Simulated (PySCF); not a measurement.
**doublet CaO+ at 6 levels**

We compute a comparison of 6 runs (UHF/STO-3G, U-wB97X/def2-TZVPP, UB2PLYP/def2-TZVPP, UBLYP/def2-TZVPP, UCAM-B3LYP/def2-TZVPP, UM06-2X/def2-TZVPP) of doublet CaO+. Input form: a Python script.

Program for the calculation: PySCF 2.14.0.

5 further runs of the same task are left out: 5 set aside as unsound or not needed. Runs told in other sessions of the task aren't counted.

### Step 1. The system as given

CaO+: 2 atoms, total charge +1, spin state doublet. As SMILES of the parent species, `[O]=[Ca]`. The shape comes from GFN2-xTB, which is rough for such elements, and wasn't checked as a minimum. That shape belongs to the parent species and isn't relaxed for this state.

Bond lengths: O1–Ca2 1.846 Å.

### Step 2. A single-point energy at UHF/STO-3G (run 1)

calc.py reads:

```python
from pyscf import gto

mol = gto.M(
    atom='O 0.000000 0.000000 0.000000; Ca 0.000000 0.000000 1.845680',
    spin=1,
    max_memory=1860,
    charge=1,
    basis='sto-3g',
    verbose=3,
)

calc0 = mol.UHF()
calc0.conv_tol = 1e-10
calc0.kernel()
if not calc0.converged:
    calc0 = calc0.newton().run(calc0.mo_coeff, calc0.mo_occ)

e_tot = calc0.e_tot
print('E(%s) = %.9f' % ('HF', e_tot))
```

Run with:

```
OMP_NUM_THREADS=1 python calc.py
```

What it wrote:

```text
converged SCF energy = -743.507986549635  <S^2> = 0.8023583  2S+1 = 2.0516903
E(HF) = -743.507986550
```

Wall time 0.87 s (1 thread of Arm Neoverse V1, shared host); peak memory 0.1 GiB.

### Step 3. A single-point energy at U-wB97X/def2-TZVPP (run 2)

calc.py reads:

```python
from pyscf import gto, dft

mol = gto.Mole()
mol.atom = '''
O      0.000000     0.000000     0.000000
Ca     0.000000     0.000000     3.487830
'''
mol.spin = 1
mol.unit = 'bohr'
mol.basis = 'def2-tzvpp'
mol.verbose = 4
mol.charge = 1
mol.max_memory = 1860
mol.build()

ks = dft.UKS(mol)
ks.xc = 'wb97x'
ks.grids.level = 5
ks.conv_tol = 1e-10
ks.kernel()
if not ks.converged:
    ks = ks.newton().run(ks.mo_coeff, ks.mo_occ)

e_tot = ks.e_tot
print('Final energy', e_tot)
```

Run with:

```
OMP_NUM_THREADS=1 python calc.py
```

What it wrote:

```text
PySCF version 2.14.0

[... 50 lines left out ...]
WARN: HOMO -0.468356382735624 >= LUMO -0.468356382735628
[... 46 lines left out ...]
converged SCF energy = -752.541588189442  <S^2> = 0.75487095  2S+1 = 2.004865
Final energy -752.5415881894418
```

It took 11 s on 1 thread of Arm Neoverse V1, shared host; peak memory 0.31 GiB.

Run 3 isn't shown in full; the table further down has it.

### Step 4. A single-point energy at UBLYP/def2-TZVPP (run 4)

input.py reads:

```python
from pyscf import gto, dft

mol = gto.M(
    atom=[
    ('O', (0.000000, 0.000000, 0.000000)),
    ('Ca', (0.000000, 0.000000, 1.845680)),
],
    spin=1,
    basis='def2-tzvpp',
    max_memory=1860,
    charge=1,
    verbose=4,
)

myscf = dft.UKS(mol, xc='blyp')
myscf.grids.level = 5
myscf.conv_tol = 1e-10
myscf.kernel()
if not myscf.converged:
    myscf = myscf.newton().run(myscf.mo_coeff, myscf.mo_occ)

e_tot = myscf.e_tot
print('E(%s) = %.9f' % ('BLYP', e_tot))
```

Run with:

```
OMP_NUM_THREADS=1 python input.py
```

What it wrote:

```text
PySCF version 2.14.0

[... 53 lines left out ...]
WARN: HOMO -0.424236033712855 >= LUMO -0.424236033712854
[... 4 lines left out ...]
WARN: beta  nocc = 13  HOMO -0.314271936891069 >= LUMO -0.314271936891053
[... 1 line left out ...]
WARN: HOMO -0.314271936891069 >= LUMO -0.314271936891053
[... 42 lines left out ...]
converged SCF energy = -752.558948941311  <S^2> = 0.75345571  2S+1 = 2.0034527
E(BLYP) = -752.558948941
```

Wall time 11 s (1 thread of Arm Neoverse V1, shared host); peak memory 0.31 GiB.

Run 5 isn't shown in full; the table further down has it.

### Step 5. The energy at UM06-2X/def2-TZVPP (run 6)

input.py reads:

```python
from pyscf import gto, dft

mol = gto.M(
    atom='O 0.000000 0.000000 0.000000; Ca 0.000000 0.000000 1.845680',
    spin=1,
    basis='def2-tzvpp',
    max_memory=1860,
    verbose=3,
    charge=1,
)

calc0 = dft.UKS(mol)
calc0.xc = 'm06-2x'
calc0.conv_tol = 1e-10
calc0.grids.level = 5
calc0.kernel()
if not calc0.converged:
    calc0 = calc0.newton().run(calc0.mo_coeff, calc0.mo_occ)

e_final = calc0.e_tot
print('E(%s) = %.9f' % ('M06-2X', e_final))
```

Run with:

```
OMP_NUM_THREADS=1 python input.py
```

What it wrote:

```text
WARN: HOMO -0.458146308269077 >= LUMO -0.458146308269073

converged SCF energy = -752.514156121509  <S^2> = 0.75576522  2S+1 = 2.0057569
E(M06-2X) = -752.514156122
```

Run time: 29 s. Hardware: 1 thread of Arm Neoverse V1, shared host; peak memory 0.34 GiB.

### Step 6. The series

```tsv
run	level	integration grid	frozen core orbitals	energy (Eh)	HOMO energy (eV)	LUMO energy (eV)	⟨S²⟩	wall time
1	UHF/STO-3G	–	–	-743.507987	-11.31	-4.60	0.802	0.87 s
2	U-wB97X/def2-TZVPP	5	–	-752.541588	-15.89	-6.47	0.755	11 s
3	UB2PLYP/def2-TZVPP	5	6	-752.356921	-14.76	-6.84	0.757	8.4 s
4	UBLYP/def2-TZVPP	5	–	-752.558949	-12.02	-11.24	0.753	11 s
5	UCAM-B3LYP/def2-TZVPP	5	–	-752.558910	-14.98	-7.91	0.755	14 s
6	UM06-2X/def2-TZVPP	5	–	-752.514156	-14.92	-7.47	0.756	29 s
```

### Step 7. Outcome

| quantity | value |
| --- | --- |
| run 6: total energy | -752.51416 Eh |
| run 6: HOMO energy (highest over α and β) | -14.92 eV |
| run 6: LUMO energy (lowest over α and β) | -7.47 eV |
| run 6: ⟨S²⟩ | 0.756 |

In words: Totals of different functionals can't be ranked against each other. In run 1 the basis is minimal, so the values are rough. All runs together took 74 s, the longest 29 s.
